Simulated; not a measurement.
# SrMn2As2: the cost of one run

Method: DFT PBE, scalar-relativistic, plane waves, PAW.

These runs use a low cutoff (300 eV) and a coarse mesh on purpose, to show what cheap settings give: their numbers aren't properties of the material.

## (1) The starting structure

The structure is trigonal, space group P-3m1 (No. 164). Conventional cell: a = 4.234 Å, b = 4.234 Å, c = 7.278 Å, α = 90.00°, β = 90.00°, γ = 120.00°. Sr (site symmetry -3m) has 6 As at 3.16 Å as nearest neighbours. Mn (site symmetry 3m) is surrounded by 4 As at 2.44 to 2.58 Å. As (site symmetry 3m) has 4 Mn at 2.44 to 2.58 Å and 3 Sr at 3.16 Å as nearest neighbours.

Coordinates:

```
Sr Mn As
1.0
     4.23412    0.00000    0.00000
    -2.11706    3.66686    0.00000
     0.00000    0.00000    7.27769
Sr Mn As
1 2 2
Cartesian
  0.0000 0.0000 0.0000
  0.0000 2.4446 4.4482
  2.1171 1.2223 2.8295
  0.0000 2.4446 2.0041
  2.1171 1.2223 5.2736
```

The moments start at Mn 3.94, -3.94 μB.

## (2) A single point with the electronic structure

File input.yaml:

```yaml
crystal:
  lattice:
    - [4.2341228267, 0.0, 0.0]
    - [-2.1170614134, 3.6668579307, 0.0]
    - [0.0, 0.0, 7.2776935824]
  atoms:
    - { symbol: Sr, position: [0.0, 0.0, -6.47e-08] }
    - { symbol: Mn, position: [0.3333333333, 0.6666666667, 0.6112111739], spin: 3.94 }
    - { symbol: Mn, position: [0.6666666667, 0.3333333333, 0.3887888578], spin: -3.94 }
    - { symbol: As, position: [0.3333333333, 0.6666666667, 0.2753726962] }
    - { symbol: As, position: [0.6666666667, 0.3333333333, 0.7246273368] }
basis:
  ecutwfc: 300
  ecutrho_ratio: 4
kpoints:
  mp_grid: { grid: [6, 6, 4] }
  band_path:
    path:
      - [[0.0, 0.0, 0.0], [0.5, 0.0, 0.0], [0.33333333, 0.33333333, 0.0], [0.0, 0.0, 0.0], [0.0, 0.0, 0.5], [0.5, 0.0, 0.5], [0.33333333, 0.33333333, 0.5], [0.0, 0.0, 0.5]]
      - [[0.5, 0.0, 0.5], [0.5, 0.0, 0.0]]
      - [[0.33333333, 0.33333333, 0.5], [0.33333333, 0.33333333, 0.0]]
    npoints: 14
hamiltonian:
  xc: pbe
scf:
  occupations: { method: gaussian, width: 0.05 }
  lower_state_search: "off"
  n_extra_bands: 26
output:
  forces: true
  stress: true
  eigenvalues: true
  populations: true
  dos: { projected: true, de: 0.02, nscf_kmesh: { grid: [9, 9, 6] } }
  bader: true
magnetization:
  spin_polarized: true
checkpoint:
  read: start.run
  write: ck
  compress: false
  write_wavefunctions: false
  write_every: 100000
```

It reads its starting density from start.run, saved by an earlier run on this cell.

Launch:

```console
> dft run input.yaml --threads 2 --pin off --max-ram 5120MiB --backend cpu --events-out ev --progress --plain --runs-dir out
```

Q: Estimate wall time and peak memory on 2 threads of Intel Xeon at 2.50GHz (Skylake/Cascade Lake), shared host.

About 2.6 min, with a peak of 0.81 GiB.
